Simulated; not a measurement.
# Ir2Au: a trial structure relaxed, part 2 of 3

Where does Ir2Au go from the start given, fluorite type (Fm-3m, No. 225)?

DFT PBE, scalar-relativistic, plane waves, PAW. Earlier steps stand in the parts before.

## (4) Relaxing cell and atoms

input.yaml reads:

```yaml
crystal:
  lattice:
    - [0.0, 3.017001346, 3.017001346]
    - [3.017001346, 0.0, 3.017001346]
    - [3.017001346, 3.017001346, 0.0]
  atoms:
    - { symbol: Ir, position: [0.25, 0.25, 0.25] }
    - { symbol: Ir, position: [0.75, 0.75, 0.75] }
    - { symbol: Au, position: [0.0, 0.0, 0.0] }
basis:
  ecutwfc: 420
kpoints:
  mp_grid: { grid: [14, 14, 14] }
hamiltonian:
  xc: pbe
scf:
  occupations: { method: gaussian, width: 0.1 }
output:
  forces: true
  stress: true
  eigenvalues: true
relax:
  adjacent_minimum: "off"
  f_tol: 0.01
  max_steps: 80
  cell: { stress_tol: 0.05 }
```

On the command line:

```
> dft run input.yaml --threads 1 --pin off --max-ram 2560MiB --backend cpu --events-out ev --progress --plain --runs-dir out
```

The program printed:

```text
Warning: RAYON_NUM_THREADS=1 ignored (pool sized by the plan → 1); use --threads N
Engine: dft, aarch64-unknown-linux-gnu
Pseudopotentials: kind: paw
Pseudopotential: Ir, paw, valence charge 17, recommended cutoff 420 eV (normal), Ir.paw
Pseudopotential: Au, paw, valence charge 19, recommended cutoff 420 eV (normal), Au.paw
Functional definition: PBE
  parameter kappa = 0.804
  parameter beta = 0.06672455060314922
  exchange = pbe_x(kappa = kappa, mu = beta*pi^2/3)
  correlation = pbe_c(beta = beta)
Crystal: 3 atoms, lattice volume = 54.923 Å³
Basis set: ecut = 420 eV, 1067 PW (Γ), exchange–correlation on 60×60×60 points (8 copies of the dense FFT grid, shifted against one another)
Bands: 32, of which v1, the nominal top of the filled ones, is band 27 counted from 1 (26 counted from 0)
Symmetry: 48 space group operations
Space group: Fm-3m (ITA 225), of the structure as read, at distance tolerance 3.8e-5 Å
k-points: 104 of 2744
Non-local potential: Ir, projectors of the file, l = 0: 3, l = 1: 2, l = 2: 2, l = 3: 1
Non-local potential: Au, projectors of the file, l = 0: 3, l = 1: 2, l = 2: 2, l = 3: 1
PAW form: soft (Blöchl's): semilocal exchange-correlation on the pseudo side does not see the compensation charge
PAW one-centre angular grid: Ir, 590 points (default); XC on 64 Gauss nodes
PAW one-centre angular grid: Au, 590 points (default); XC on 64 Gauss nodes
Initial density: superposition of atomic densities (neutral atoms: chi_scale 0, normalization atom), corrected by the library's trained network
Initial wavefunctions: pseudopotential atomic-orbital guess
Functional: x = pbe(κ = 0.804, μ = 0.2195149727645171), c = pbe(β = 0.06672455060314922)
SCF iter   1: F=—  HF=-37016.526020 eV  |F-HF|=—  |Δ(HF+E_count)|=         —  Δρ=7.16e-3  dr2=8.74e-3  ethr=1.77e-3  ⟨swp⟩=5.8  Hψ=11980  notcnv=0
preconditioner: auto → LDOS  [metal: Δε(μ)=0.000 eV  Ē_g=7.253 eV  σ=0.100 eV  W_gap=0.00  n_scr=14 (ndim 8)  ℏωp=27.0 eV  f_vac=0.026  D(μ)=5.56/eV (n_scr^D=64)  β→1.0]
SCF iter   2: F=—  HF=-37016.528059 eV  |F-HF|=—  |Δ(HF+E_count)|=   2.04e-3  Δρ=1.13e-3  dr2=4.62e-4  ethr=1.65e-5  ⟨swp⟩=2.0  Hψ=5724  notcnv=0  defer=3
SCF iter   3: F=—  HF=-37016.528066 eV  |F-HF|=—  |Δ(HF+E_count)|=   6.67e-6  Δρ=4.61e-4  dr2=1.06e-4  ethr=8.71e-7  ⟨swp⟩=2.0  Hψ=5615  notcnv=0  defer=3
SCF iter   4: F=—  HF=-37016.528029 eV  |F-HF|=—  |Δ(HF+E_count)|=   3.66e-5  Δρ=1.00e-4  dr2=6.34e-6  ethr=2.01e-7  ⟨swp⟩=2.0  Hψ=4700  notcnv=0  defer=3
SCF iter   5: F=—  HF=-37016.528031 eV  |F-HF|=—  |Δ(HF+E_count)|=   2.51e-6  Δρ=2.13e-5  dr2=3.17e-7  ethr=1.20e-8  ⟨swp⟩=2.0  Hψ=4754  notcnv=0  defer=3
SCF iter   6: F=-37016.528031 eV  HF=-37016.528031 eV  |F-HF|=2.52e-8  |Δ(HF+E_count)|=   4.13e-8  Δρ=5.41e-6  dr2=2.87e-8  ethr=1.89e-10  ⟨swp⟩=6.2  Hψ=12275  notcnv=0
SCF 1 converged in 6 iterations: F = -37016.528031 eV  dr2 = 2.87e-8
relax step   1: F+E_penalty+E_count = -37016.52803139 eV  Δ(F+E_penalty+E_count) = +0.000e0 eV  max|allowed force component| = 3.084e-17 eV/Å  Δτ_max = 0.0000 Å  P = -0.169 GPa  Ω = 54.923 Å³  (6 SCF iters, dr2 threshold 1.00e-7 eV, accepted)
Crystal: 3 atoms, lattice volume = 54.808 Å³
Initial density: handed on by an earlier stage of this run
Initial wavefunctions: those handed on with the density
iter 1 solved again at ethr=1.73e-7 eV; its pass at ethr=3.10e-3 eV (dr2=9.16e-5 eV) is discarded
SCF iter   1: F=—  HF=-37016.528076 eV  |F-HF|=—  |Δ(HF+E_count)|=         —  Δρ=3.40e-4  dr2=1.11e-4  ethr=1.73e-7  ⟨swp⟩=2.3  Hψ=14209  notcnv=0
preconditioner: auto → LDOS  [metal: Δε(μ)=0.004 eV  Ē_g=7.268 eV  σ=0.100 eV  W_gap=0.02  n_scr=14 (ndim 8)  ℏωp=27.0 eV  f_vac=0.026  D(μ)=5.56/eV (n_scr^D=64)  β→1.0]
SCF iter   2: F=—  HF=-37016.528068 eV  |F-HF|=—  |Δ(HF+E_count)|=   7.93e-6  Δρ=1.88e-4  dr2=3.54e-5  ethr=1.73e-7  ⟨swp⟩=1.0  Hψ=3335  notcnv=0
SCF iter   3: F=—  HF=-37016.528054 eV  |F-HF|=—  |Δ(HF+E_count)|=   1.44e-5  Δρ=1.00e-4  dr2=5.21e-6  ethr=6.68e-8  ⟨swp⟩=2.0  Hψ=4249  notcnv=0
SCF iter   4: F=—  HF=-37016.528052 eV  |F-HF|=—  |Δ(HF+E_count)|=   1.45e-6  Δρ=1.36e-5  dr2=1.08e-7  ethr=9.83e-9  ⟨swp⟩=2.2  Hψ=5334  notcnv=0
SCF iter   5: F=-37016.528052 eV  HF=-37016.528052 eV  |F-HF|=1.83e-9  |Δ(HF+E_count)|=   1.27e-8  Δρ=2.70e-6  dr2=3.42e-9  ethr=1.35e-10  ⟨swp⟩=4.0  Hψ=10794  notcnv=0
SCF 2 converged in 5 iterations: F = -37016.528052 eV  dr2 = 3.42e-9
relax step   2: F+E_penalty+E_count = -37016.52805217 eV  Δ(F+E_penalty+E_count) = -2.078e-5 eV  max|allowed force component| = 2.344e-16 eV/Å  Δτ_max = 0.0000 Å  P = +0.243 GPa  Ω = 54.808 Å³  energy of the carried Pulay correction = +4.681e-5 eV  (5 SCF iters, dr2 threshold 7.17e-8 eV, rejected (line search))
Crystal: 3 atoms, lattice volume = 54.876 Å³
iter 1 solved again at ethr=5.69e-8 eV; its pass at ethr=3.10e-3 eV (dr2=3.02e-5 eV) is discarded
SCF iter   1: F=—  HF=-37016.528084 eV  |F-HF|=—  |Δ(HF+E_count)|=         —  Δρ=1.96e-4  dr2=3.70e-5  ethr=5.69e-8  ⟨swp⟩=2.2  Hψ=14262  notcnv=0
preconditioner: auto → LDOS  [metal: Δε(μ)=0.004 eV  Ē_g=7.261 eV  σ=0.100 eV  W_gap=0.02  n_scr=14 (ndim 8)  ℏωp=27.0 eV  f_vac=0.026  D(μ)=5.58/eV (n_scr^D=64)  β→1.0]
SCF iter   2: F=—  HF=-37016.528084 eV  |F-HF|=—  |Δ(HF+E_count)|=   4.43e-7  Δρ=1.08e-4  dr2=1.17e-5  ethr=5.69e-8  ⟨swp⟩=1.1  Hψ=3335  notcnv=0
SCF iter   3: F=—  HF=-37016.528077 eV  |F-HF|=—  |Δ(HF+E_count)|=   7.12e-6  Δρ=5.80e-5  dr2=1.76e-6  ethr=2.21e-8  ⟨swp⟩=2.0  Hψ=4251  notcnv=0
SCF iter   4: F=—  HF=-37016.528076 eV  |F-HF|=—  |Δ(HF+E_count)|=   1.56e-6  Δρ=8.12e-6  dr2=3.92e-8  ethr=3.32e-9  ⟨swp⟩=2.1  Hψ=5269  notcnv=0
SCF iter   5: F=—  HF=-37016.528076 eV  |F-HF|=—  |Δ(HF+E_count)|=   4.69e-9  Δρ=1.64e-6  dr2=1.28e-9  ethr=7.39e-11  ⟨swp⟩=2.0  Hψ=4802  notcnv=0
SCF iter   6: F=-37016.528076 eV  HF=-37016.528076 eV  |F-HF|=2.18e-11  |Δ(HF+E_count)|=  7.28e-12  Δρ=2.43e-7  dr2=1.65e-11  ethr=1.00e-12  ⟨swp⟩=5.2  Hψ=17741  notcnv=0
SCF 3 converged in 6 iterations: F = -37016.528076 eV  dr2 = 1.65e-11
relax step   3: F+E_penalty+E_count = -37016.52807571 eV  Δ(F+E_penalty+E_count) = -4.432e-5 eV  max|allowed force component| = 2.097e-16 eV/Å  Δτ_max = 0.0000 Å  P = -0.000 GPa  Ω = 54.876 Å³  energy of the carried Pulay correction = +1.924e-5 eV  (6 SCF iters, accepted)
Initial wavefunctions: pseudopotential atomic-orbital guess (no wavefunctions were taken with the density)
iter 1 solved again at ethr=1.17e-7 eV; its pass at ethr=3.10e-3 eV (dr2=6.19e-5 eV) is discarded
SCF iter   1: F=—  HF=-37016.528061 eV  |F-HF|=—  |Δ(HF+E_count)|=         —  Δρ=2.21e-6  dr2=1.11e-9  ethr=1.17e-7  ⟨swp⟩=3.8  Hψ=20416  notcnv=0
eigensolver tolerance schedule: the retry pair's looser diagonalisation over-reported the residual by 55950.36 of it (diagonalisation noise at an unbounded share of the residual, at the tolerance the schedule requests for it); recorded, not acted on — ethr = c·dr2/N_el stays at c = 1.0e-1
preconditioner: auto → LDOS  [metal: Δε(μ)=0.004 eV  Ē_g=7.260 eV  σ=0.100 eV  W_gap=0.02  n_scr=14 (ndim 8)  ℏωp=27.0 eV  f_vac=0.026  D(μ)=5.58/eV (n_scr^D=64)  β→1.0]
SCF iter   2: F=—  HF=-37016.528061 eV  |F-HF|=—  |Δ(HF+E_count)|=   3.30e-7  Δρ=1.20e-6  dr2=9.75e-10  ethr=2.09e-12  ⟨swp⟩=3.9  Hψ=9220  notcnv=0
SCF iter   3: F=—  HF=-37016.528061 eV  |F-HF|=—  |Δ(HF+E_count)|=  2.26e-10  Δρ=3.95e-7  dr2=1.25e-10  ethr=1.84e-12  ⟨swp⟩=2.1  Hψ=4202  notcnv=0
SCF iter   4: F=—  HF=-37016.528061 eV  |F-HF|=—  |Δ(HF+E_count)|=  2.91e-11  Δρ=1.93e-7  dr2=3.27e-11  ethr=1.00e-12  ⟨swp⟩=1.0  Hψ=3328  notcnv=0
SCF iter   5: F=-37016.528061 eV  HF=-37016.528061 eV  |F-HF|=7.28e-12  |Δ(HF+E_count)|=  2.18e-11  Δρ=4.71e-8  dr2=1.66e-12  ethr=1.00e-12  ⟨swp⟩=6.4  Hψ=14651  notcnv=0
SCF 4 converged in 5 iterations: F = -37016.528061 eV  dr2 = 1.66e-12
relax step   4: F+E_penalty+E_count = -37016.52806058 eV  Δ(F+E_penalty+E_count) = +1.513e-5 eV  max|allowed force component| = 1.881e-16 eV/Å  Δτ_max = 0.0000 Å  P = -0.000 GPa  Ω = 54.876 Å³  stress off target by 1.74e-4 GPa  SCF on the basis re-selected at this cell (its energy is not comparable with the rows above)  (5 SCF iters)
basis re-selected at this cell: Δ(F+E_penalty+E_count) = +1.513e-5 eV, ΔP = +0.000 GPa vs the last step (what re-selecting the basis moved, of the pressure what is left beyond the Pulay correction that the steps carried, after the strain that the cell walked since its last selection, with what the two solves' SCF thresholds leave and, on support functions, any second-order correction that the steps lacked; it is no measure of the basis error at this ecutwfc). This SCF's stress stands 1.74e-4 GPa from its target on what of the cell is left free (relax.cell.stress_tol is 5.00e-2 GPa) and its largest allowed force component is 1.88e-16 eV/Å (relax.f_tol is 1.00e-2 eV/Å): within both
SCF converged after 5 iterations
Free energy (F): -37016.528061 eV
Harris-Foulkes:  -37016.528061 eV  (|F-HF|=7.28e-12)
Internal energy: -37016.500168 eV  (E = F + TS)
E sigma→0 (E₀):  -37016.514114 eV
Entropy (-TS):   -0.027892 eV (-9.297 meV/atom)
Fermi energy:    18.502530 eV
--- Per-component energies (eV) ---
  E_band       = -635.975394
  E_kinetic    = 1846.289958
  E_local      = -5076.573555  (includes V_loc(G=0)·N_el)
  E_nonlocal   = 218.610586
  E_hartree    = 2034.977604
  E_xc         = -761.089613
  E_vxc        = -871.535557  (∫ρ·V_xc dr)
  E_paw        = -28151.843313  (= ΣΔE_a)
  E_vpaw       = -822.723681  (= ΣTr[D̂ρ^β])
  E_aug_tail   = 0.001581  (compensation charges beyond the density's cutoff)
  E_ewald      = -7126.873417
  E_smearing   = -0.027892  (= −TS)
  E_closure    = 0.000000  (closes the sum)
  Σ components = -37016.528061   (vs F -37016.528061, Δ=0.00e0)
--- Forces (eV/Å), atoms counted from 1 ---
  atom   1  Ir     0.00000000     0.00000000     0.00000000
  atom   2  Ir    -0.00000000    -0.00000000    -0.00000000
  atom   3  Au    -0.00000000     0.00000000    -0.00000000
  max |Σ_I F_I| component: 5.55e-17 eV/Å
--- Stress (GPa, compression-positive) ---
       -0.000174      -0.000000      -0.000000
        0.000000      -0.000174       0.000000
       -0.000000       0.000000      -0.000174
  P = ⅓ Tr σ = -0.0002 GPa (-0.002 kbar)
--- Band table (eV; the first three rows and the last of 104) ---
  k-point 0: bands = ["-87.9441", "-73.3098", "-73.2957", "-39.3544", "-39.3544", "-39.3544", "-30.2420", "-30.2420", "-30.2420", "-30.1266", "-30.1266", "-30.1266", "9.5056", "12.2277", "12.2277", "12.8355", "12.8355", "12.8355", "14.6354", "14.6354", "14.6354", "16.8525", "16.8525", "18.6604", "18.6604", "18.6604", "19.3528", "19.3528", "25.5224", "26.2988", "26.9719", "26.9719"]
  k-point 1: bands = ["-87.9441", "-73.3096", "-73.2959", "-39.3545", "-39.3545", "-39.3544", "-30.2406", "-30.2406", "-30.2403", "-30.1286", "-30.1280", "-30.1280", "9.5840", "12.2569", "12.2569", "12.7923", "12.8187", "12.8187", "14.6686", "14.6797", "14.6797", "16.8487", "16.8487", "18.5325", "18.5962", "18.5962", "19.3112", "19.3112", "25.3880", "25.6509", "26.8958", "26.8958"]
  k-point 2: bands = ["-87.9441", "-73.3091", "-73.2964", "-39.3546", "-39.3546", "-39.3543", "-30.2362", "-30.2362", "-30.2352", "-30.1344", "-30.1322", "-30.1322", "9.8138", "12.3415", "12.3415", "12.6887", "12.7736", "12.7736", "14.7380", "14.8052", "14.8052", "16.8373", "16.8373", "18.1968", "18.4153", "18.4153", "19.1907", "19.1907", "24.0163", "25.8190", "26.7299", "26.7299"]
  k-point 103: bands = ["-87.9440", "-73.3033", "-73.3023", "-39.3565", "-39.3548", "-39.3538", "-30.2616", "-30.2505", "-30.1969", "-30.1694", "-30.1168", "-30.1138", "11.8163", "11.9732", "12.5656", "12.6367", "12.8570", "13.6696", "14.7144", "15.4308", "15.6739", "16.3589", "16.5712", "17.5583", "17.8829", "18.1645", "18.9335", "19.2406", "19.3185", "20.4655", "20.5396", "28.2522"]
--- Relaxed structure (3 steps of the walk, 2 accepted, 1 SCFs on fresh bases) ---
  F+E_penalty+E_count = -37016.52806058 eV   max|allowed force component| = 1.881e-16 eV/Å   (the final SCF, on the basis selected at the relaxed cell)
  cell:  # Å, volume = 54.8760 Å³
    - [5.35014063454037e-34, 3.0161359748786674, 3.0161359748786674]
    - [3.0161359748786674, -1.7833802115134566e-34, 3.0161359748786674]
    - [3.0161359748786674, 3.0161359748786674, 5.095372032895593e-35]
  atoms:
    - { symbol: Ir, position: [0.25, 0.25, 0.25] }
    - { symbol: Ir, position: [0.7499999999999999, 0.7499999999999999, 0.7499999999999999] }
    - { symbol: Au, position: [8.281488859902931e-35, -4.7073434503094945e-35, -4.6020585467710834e-35] }
```

Wall time 55 s (1 thread of Arm Neoverse N1, shared host); peak memory 0.43 GiB.

Relaxation path:

```csv
step,E - E(step 1) (eV/cell),largest force component (eV/Å),pressure (GPa),volume (Å³)
1,0.0000,0.0000,-0.17,54.92
2,0.0000,0.0000,0.24,54.81
3,0.0000,0.0000,0.00,54.88
4,0.0000,0.0000,0.00,54.88
```

Step 1 is the start. Step 4 repeats the geometry before it on a plane-wave basis chosen anew for that cell, so its energy need not be comparable with the rows above. Step 2 was tried and not accepted.

Lengths and angles in the start's conventional setting:

|  | before | after | change |
| --- | --- | --- | --- |
| a (Å) | 6.034 | 6.032 | 0.0 % |
| b (Å) | 6.034 | 6.032 | 0.0 % |
| c (Å) | 6.034 | 6.032 | 0.0 % |
| volume (Å³/atom) | 18.31 | 18.29 | -0.1 % |
| shortest distance (Å) | 2.613 | 2.612 | 0.0 % |
| space group (0.01 Å) | Fm-3m | Fm-3m | same |

The run keeps the 48 symmetry operations of the start, so it could not have lowered the symmetry.

## (5) Stability test: the unmoved cell on a coarse mesh

input.yaml reads:

```yaml
crystal:
  lattice:
    - [0.0, 3.0161359749, 3.0161359749]
    - [3.0161359749, 3.0161359749, 0.0]
    - [-3.0161359749, 6.0322719498, -3.0161359749]
  atoms:
    - { symbol: Ir, position: [0.375, 0.375, 0.875] }
    - { symbol: Ir, position: [0.875, 0.875, 0.375] }
    - { symbol: Ir, position: [0.125, 0.125, 0.625] }
    - { symbol: Ir, position: [0.625, 0.625, 0.125] }
    - { symbol: Au, position: [0.5, 0.5, 0.5] }
    - { symbol: Au, position: [0.0, 0.0, 0.0] }
basis:
  ecutwfc: 420
kpoints:
  mp_grid: { grid: [6, 6, 6] }
hamiltonian:
  xc: pbe
scf:
  occupations: { method: gaussian, width: 0.1 }
output:
  forces: true
  stress: true
  eigenvalues: true
```

On the command line:

```
> dft run input.yaml --threads 1 --pin off --max-ram 2560MiB --backend cpu --events-out ev --progress --plain --runs-dir out
```

The program printed, shortened:

```text
Warning: RAYON_NUM_THREADS=1 ignored (pool sized by the plan → 1); use --threads N
[...]
[... 4 set-up lines as earlier in the session ...]
[...]
Crystal: 6 atoms, lattice volume = 109.752 Å³
[...]
  atom   3  Ir     0.00125447    -0.00125447     0.00125447
  atom   4  Ir     0.00125447    -0.00125447     0.00125447
  atom   5  Au     0.00000000     0.00000000     0.00000000
  atom   6  Au     0.00000000     0.00000000     0.00000000
[...]
--- Stress (GPa, compression-positive) ---
        0.060712       0.058031      -0.058031
        0.058031       0.060712       0.058031
       -0.058031       0.058031       0.060712
  P = ⅓ Tr σ = 0.0607 GPa (0.607 kbar)
--- Band table (eV; the first three rows and the last of 32) ---
[...]
```

Wall time 18 s (1 thread of Arm Neoverse N1, shared host); peak memory 0.46 GiB.

The cell is 2 times the relaxed one, so that distortions of longer period can show.

(Continued in part 3 of 3.)
